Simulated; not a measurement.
# HfTi2 (P-3m1) in the unnamed code: convergence with k mesh

Aim: find how far k mesh must go before the results for HfTi2 settle, at PBE. This setting moves, with any that are tied to it; all else stays.

Program: the unnamed code. These are calculated values, not measurements. Logs are shortened: lines on timing, memory, paths and dates and some standing lists are left out, and cuts for length are marked.

**1. The structure**

It takes space group P-3m1 (No. 164, trigonal). Conventional cell: a = 3.145 Å, b = 3.145 Å, c = 5.411 Å, α = 90.00°, β = 90.00°, γ = 120.00°. Hf (site symmetry -3m) has 6 Ti at 2.31 Å as nearest neighbours. Around Ti (site symmetry 3m) lie 3 Hf at 2.31 Å.

The cell was built by a generator and needn't be a form met in nature.

**2. With k mesh 3 × 3 × 2**

The input, input.yaml:

```yaml
crystal:
  lattice:
    - [3.14546521, 0.0, 0.0]
    - [-1.5727326, 2.72405278, 0.0]
    - [0.0, 0.0, 5.41149947]
  atoms:
    - { symbol: Hf, position: [0.0, 0.0, 0.0] }
    - { symbol: Ti, position: [0.66666667, 0.33333333, 0.26280001] }
    - { symbol: Ti, position: [0.33333333, 0.66666667, 0.73719999] }
hamiltonian:
  xc: pbe
  pseudopotentials: { kind: paw, source: jth }
kpoints:
  mp_grid: { grid: [3, 3, 2] }
scf:
  occupations: { method: methfessel_paxton, width: 0.1 }
output:
  forces: true
  stress: true
  eigenvalues: true
```

Potentials or basis: JTH PAW.

Launch:

```
dft run input.yaml --threads 2 --pin off --max-ram 5632MiB --backend cpu --events-out ev --progress --plain --runs-dir out
```

Wall time 1.7 s (2 threads of Intel Xeon Platinum 8259CL at 2.50GHz (Skylake/Cascade Lake), shared host); peak memory 0.43 GiB.

Results:

| Property | Result |
| --- | --- |
| Free energy | -14464.6839 eV |
| Pressure | 55.8 GPa |
| Largest force | 7.187 eV/Å |
| Band gap on the k mesh | none (metal or under the smearing width) |

**3. With k mesh 4 × 4 × 2**

input.yaml, as its differences from that of step 2:

```diff
@@ -13,3 +13,3 @@
 kpoints:
-  mp_grid: { grid: [3, 3, 2] }
+  mp_grid: { grid: [4, 4, 2] }
 scf:
```

Potentials or basis: JTH PAW.

Launch:

```
dft run input.yaml --threads 2 --pin off --max-ram 5632MiB --backend cpu --events-out ev --progress --plain --runs-dir out
```

It took 1.7 s on 2 threads of Intel Xeon Platinum 8259CL at 2.50GHz (Skylake/Cascade Lake), shared host; peak memory 0.44 GiB.

Results:

* Free energy: -14464.6140 eV
* Pressure: 55.4 GPa
* Largest force: 6.755 eV/Å
* Band gap on the k mesh: none (metal or under the smearing width)

**4. With k mesh 5 × 5 × 3**

input.yaml, as its differences from that of step 3:

```diff
@@ -13,3 +13,3 @@
 kpoints:
-  mp_grid: { grid: [4, 4, 2] }
+  mp_grid: { grid: [5, 5, 3] }
 scf:
```

Launch:

```
dft run input.yaml --threads 2 --pin off --max-ram 5632MiB --backend cpu --events-out ev --progress --plain --runs-dir out
```

It took 2.3 s on 2 threads of Intel Xeon Platinum 8259CL at 2.50GHz (Skylake/Cascade Lake), shared host; peak memory 0.47 GiB.

Results:

| Quantity | Value |
| --- | --- |
| Free energy | -14464.7646 eV |
| Pressure | 55.3 GPa |
| Largest force | 6.857 eV/Å |
| Band gap on the k mesh | none (metal or under the smearing width) |

**5. With k mesh 6 × 6 × 3**

input.yaml, as its differences from that of step 4:

```diff
@@ -13,3 +13,3 @@
 kpoints:
-  mp_grid: { grid: [5, 5, 3] }
+  mp_grid: { grid: [6, 6, 3] }
 scf:
```

Launch:

```
dft run input.yaml --threads 2 --pin off --max-ram 5632MiB --backend cpu --events-out ev --progress --plain --runs-dir out
```

It took 2.7 s on 2 threads of Intel Xeon Platinum 8259CL at 2.50GHz (Skylake/Cascade Lake), shared host; peak memory 0.47 GiB.

Results:

```
Free energy            : -14464.7998 eV
Pressure               : 56.2 GPa
Largest force          : 7.546 eV/Å
Band gap on the k mesh : none (metal or under the smearing width)
```

**6. With k mesh 7 × 7 × 4**

input.yaml, as its differences from that of step 5:

```diff
@@ -13,3 +13,3 @@
 kpoints:
-  mp_grid: { grid: [6, 6, 3] }
+  mp_grid: { grid: [7, 7, 4] }
 scf:
```

Potentials or basis: JTH PAW.

Launch:

```
dft run input.yaml --threads 2 --pin off --max-ram 5632MiB --backend cpu --events-out ev --progress --plain --runs-dir out
```

Wall time 4.3 s (2 threads of Intel Xeon Platinum 8259CL at 2.50GHz (Skylake/Cascade Lake), shared host); peak memory 0.52 GiB.

Results (log left out):

```yaml
Free_energy: -14464.7370 eV
Pressure: 56.5 GPa
Largest_force: 7.585 eV/Å
Band_gap_on_the_k_mesh: none (metal or under the smearing width)
```

**7. With k mesh 9 × 9 × 5**

input.yaml, as its differences from that of step 6:

```diff
@@ -13,3 +13,3 @@
 kpoints:
-  mp_grid: { grid: [7, 7, 4] }
+  mp_grid: { grid: [9, 9, 5] }
 scf:
```

Launch:

```
dft run input.yaml --threads 2 --pin off --max-ram 5632MiB --backend cpu --events-out ev --progress --plain --runs-dir out
```

It took 6.8 s on 2 threads of Intel Xeon Platinum 8259CL at 2.50GHz (Skylake/Cascade Lake), shared host; peak memory 0.57 GiB.

Results (log left out):

```
Free energy            : -14464.7835 eV
Pressure               : 55.7 GPa
Largest force          : 7.237 eV/Å
Band gap on the k mesh : none (metal or under the smearing width)
```

**8. With k mesh 11 × 11 × 6**

input.yaml, as its differences from that of step 7:

```diff
@@ -13,3 +13,3 @@
 kpoints:
-  mp_grid: { grid: [9, 9, 5] }
+  mp_grid: { grid: [11, 11, 6] }
 scf:
```

Launch:

```
dft run input.yaml --threads 2 --pin off --max-ram 5632MiB --backend cpu --events-out ev --progress --plain --runs-dir out
```

Run time: 10 s. Hardware: 2 threads of Intel Xeon Platinum 8259CL at 2.50GHz (Skylake/Cascade Lake), shared host; peak memory 0.66 GiB.

The run converged. Its results:

```
Free energy            : -14464.7636 eV
Pressure               : 55.8 GPa
Largest force          : 7.260 eV/Å
Band gap on the k mesh : none (metal or under the smearing width)
```

**9. With k mesh 13 × 13 × 7**

input.yaml, as its differences from that of step 8:

```diff
@@ -13,3 +13,3 @@
 kpoints:
-  mp_grid: { grid: [11, 11, 6] }
+  mp_grid: { grid: [13, 13, 7] }
 scf:
```

Potentials or basis: JTH PAW.

Launch:

```
dft run input.yaml --threads 2 --pin off --max-ram 5632MiB --backend cpu --events-out ev --progress --plain --runs-dir out
```

It took 15 s on 2 threads of Intel Xeon Platinum 8259CL at 2.50GHz (Skylake/Cascade Lake), shared host; peak memory 0.79 GiB.

The run converged. Its results:

| Property | Result |
| --- | --- |
| Free energy | -14464.7721 eV |
| Pressure | 56.0 GPa |
| Largest force | 7.361 eV/Å |
| Band gap on the k mesh | none (metal or under the smearing width) |

**10. With k mesh 16 × 16 × 8**

input.yaml, as its differences from that of step 9:

```diff
@@ -13,3 +13,3 @@
 kpoints:
-  mp_grid: { grid: [13, 13, 7] }
+  mp_grid: { grid: [16, 16, 8] }
 scf:
```

Potentials or basis: JTH PAW.

Launch:

```
dft run input.yaml --threads 2 --pin off --max-ram 5632MiB --backend cpu --events-out ev --progress --plain --runs-dir out
```

Output:

```text
Warning: the checks of this Hf dataset prove no rule for summing its radial tables, as where they were carried onto another mesh than they were made on, and Gregory's rule is taken, under which a leading mesh point left out moves its sums only by what lay on the interval it spanned. That does not make them correct, and they differ from Quantum ESPRESSO's on this file; a re-export a fraction of a mesh step off can move them. hamiltonian.pseudopotentials.radial_quadrature: simpson_from_first_knot sums it by `pw.x`'s rule; on a PAW file no value gives `pw.x`'s numbers. What more to know: hamiltonian.pseudopotentials.radial_quadrature, in the input reference
Warning: the checks of this Ti dataset prove no rule for summing its radial tables, as where they were carried onto another mesh than they were made on, and Gregory's rule is taken, under which a leading mesh point left out moves its sums only by what lay on the interval it spanned. That does not make them correct, and they differ from Quantum ESPRESSO's on this file; a re-export a fraction of a mesh step off can move them. hamiltonian.pseudopotentials.radial_quadrature: simpson_from_first_knot sums it by `pw.x`'s rule; on a PAW file no value gives `pw.x`'s numbers. What more to know: hamiltonian.pseudopotentials.radial_quadrature, in the input reference
Warning: RAYON_NUM_THREADS=2 ignored (pool sized by the plan → 2); use --threads N
Engine: dft, x86_64-unknown-linux-gnu
Pseudopotentials: kind: paw
Pseudopotential: Hf, paw, valence charge 12, recommended cutoff 1230 eV (normal), Hf.paw
Pseudopotential: Ti, paw, valence charge 12, recommended cutoff 1230 eV (normal), Ti.paw
Functional definition: PBE
  parameter kappa = 0.804
  parameter beta = 0.06672455060314922
  exchange = pbe_x(kappa = kappa, mu = beta*pi^2/3)
  correlation = pbe_c(beta = beta)
Crystal: 3 atoms, lattice volume = 46.368 Å³
Basis set: ecut = 1230 eV, 4465 PW (Γ), exchange–correlation on 72×72×128 points (8 copies of the dense FFT grid, shifted against one another)
Bands: 22, of which v1, the nominal top of the filled ones, is band 18 counted from 1 (17 counted from 0)
Symmetry: 12 space group operations
Space group: P-3m1 (ITA 164), of the structure as read, at distance tolerance 3.6e-5 Å
k-points: 213 of 2048
Non-local potential: Hf, projectors of the file, l = 0: 2, l = 1: 2, l = 2: 2
Non-local potential: Ti, projectors of the file, l = 0: 2, l = 1: 2, l = 2: 2
PAW form: soft (Blöchl's): semilocal exchange-correlation on the pseudo side does not see the compensation charge
PAW one-centre angular grid: Hf, 590 points (default); XC on 96 Gauss nodes
PAW one-centre angular grid: Ti, 590 points (default); XC on 64 Gauss nodes
[... 21 lines left out ...]
Entropy (-TS):   0.000870 eV (0.290 meV/atom)
Fermi energy:    17.399885 eV
--- Per-component energies (eV) ---
  E_band       = -309.335803
  E_kinetic    = 610.574185
  E_local      = -1703.264609  (includes V_loc(G=0)·N_el)
  E_nonlocal   = -308.285253
  E_hartree    = 924.435624
  E_xc         = -432.414876
  E_vxc        = -316.795600  (∫ρ·V_xc dr)
  E_paw        = -10176.029962  (= ΣΔE_a)
  E_vpaw       = -440.430652  (= ΣTr[D̂ρ^β])
  E_aug_tail   = 0.000018  (compensation charges beyond the density's cutoff)
  E_ewald      = -3379.787417
  E_smearing   = 0.000870  (= −TS)
  E_closure    = -0.000000  (closes the sum)
  Σ components = -14464.771420   (vs F -14464.771420, Δ=0.00e0)
--- Forces (eV/Å), atoms counted from 1 ---
  atom   1  Hf    -0.00000000     0.00000000     0.00000000
  atom   2  Ti    -0.00000000     0.00000000     7.25103262
  atom   3  Ti     0.00000000    -0.00000000    -7.25103262
  max |Σ_I F_I| component: 1.85e-17 eV/Å
--- Stress (GPa, compression-positive) ---
       54.135781       0.000000      -0.000000
        0.000000      54.135781      -0.000000
       -0.000000      -0.000000      59.092454
  P = ⅓ Tr σ = 55.7880 GPa (557.880 kbar)
--- Band table (eV; the first three rows and the last of 213) ---
  k-point 0: bands = ["-43.0412", "-38.7714", "-38.6798", "-15.4038", "-15.3179", "-15.1714", "-15.1714", "-15.0550", "-15.0550", "-11.7378", "-11.5647", "-11.5647", "11.1506", "13.6278", "15.3737", "15.6238", "15.6238", "16.1037", "16.1037", "17.9235", "18.3858", "18.3858"]
  k-point 1: bands = ["-43.0412", "-38.7753", "-38.6760", "-15.4432", "-15.2758", "-15.1745", "-15.1745", "-15.0517", "-15.0517", "-11.7416", "-11.5651", "-11.5651", "11.2505", "13.6178", "15.2157", "15.6442", "15.6442", "16.0922", "16.0922", "17.8238", "18.4360", "18.4360"]
  k-point 2: bands = ["-43.0411", "-38.7836", "-38.6677", "-15.4959", "-15.2164", "-15.1813", "-15.1813", "-15.0443", "-15.0443", "-11.7509", "-11.5660", "-11.5660", "11.5322", "13.5924", "14.7656", "15.6791", "15.6791", "16.0896", "16.0896", "17.6824", "18.5394", "18.5394"]
  k-point 212: bands = ["-42.8982", "-38.7424", "-38.7421", "-15.7845", "-15.7709", "-15.7142", "-15.1659", "-15.1591", "-15.1413", "-11.6424", "-11.6199", "-11.4484", "14.7264", "15.2077", "16.4187", "16.4804", "16.8622", "17.0465", "17.7780", "17.7871", "18.1854", "19.6203"]
```

It took 25 s on 2 threads of Intel Xeon Platinum 8259CL at 2.50GHz (Skylake/Cascade Lake), shared host; peak memory 1 GiB.

Results:

```yaml
Free_energy: -14464.7714 eV
Pressure: 55.8 GPa
Largest_force: 7.251 eV/Å
Band_gap_on_the_k_mesh: none (metal or under the smearing width)
```

**11. Result**

| k mesh | energy less the tightest run, at zero smearing (meV/atom) | pressure (GPa) | largest force (eV/Å) | SCF cycles | CPU time (s) | peak memory (GiB) |
| --- | --- | --- | --- | --- | --- | --- |
| 3 × 3 × 2 | 28.85 | 55.80 | 7.187 | 9 | 3 | 0.43 |
| 4 × 4 × 2 | 53.85 | 55.40 | 6.755 | 9 | 3 | 0.44 |
| 5 × 5 × 3 | 2.77 | 55.32 | 6.857 | 9 | 4.2 | 0.47 |
| 6 × 6 × 3 | -9.56 | 56.20 | 7.546 | 8 | 5.1 | 0.47 |
| 7 × 7 × 4 | 11.54 | 56.46 | 7.585 | 9 | 8.1 | 0.52 |
| 9 × 9 × 5 | -4.11 | 55.65 | 7.237 | 8 | 13 | 0.57 |
| 11 × 11 × 6 | 2.73 | 55.80 | 7.260 | 8 | 20 | 0.66 |
| 13 × 13 × 7 | -0.19 | 55.95 | 7.361 | 9 | 29 | 0.79 |
| 16 × 16 × 8 | 0.00 | 55.79 | 7.251 | 9 | 50 | 1 |

Against the tightest run, the energy stays within 1 meV/atom from 13 × 13 × 7 on. Not settled before the last step: the pressure (to 0.1 GPa), the largest force (to 0.005 eV/Å). Meshes of other sizes hit other points, so gaps and Fermi surfaces needn't settle smoothly. The tightest run that finished is the yardstick and may itself not be fully converged.

Caveats: the pressure on the cell as given is tens of GPa; forces of over 1 eV/Å show positions far from the minimum, so gaps and moduli don't describe the material at rest.
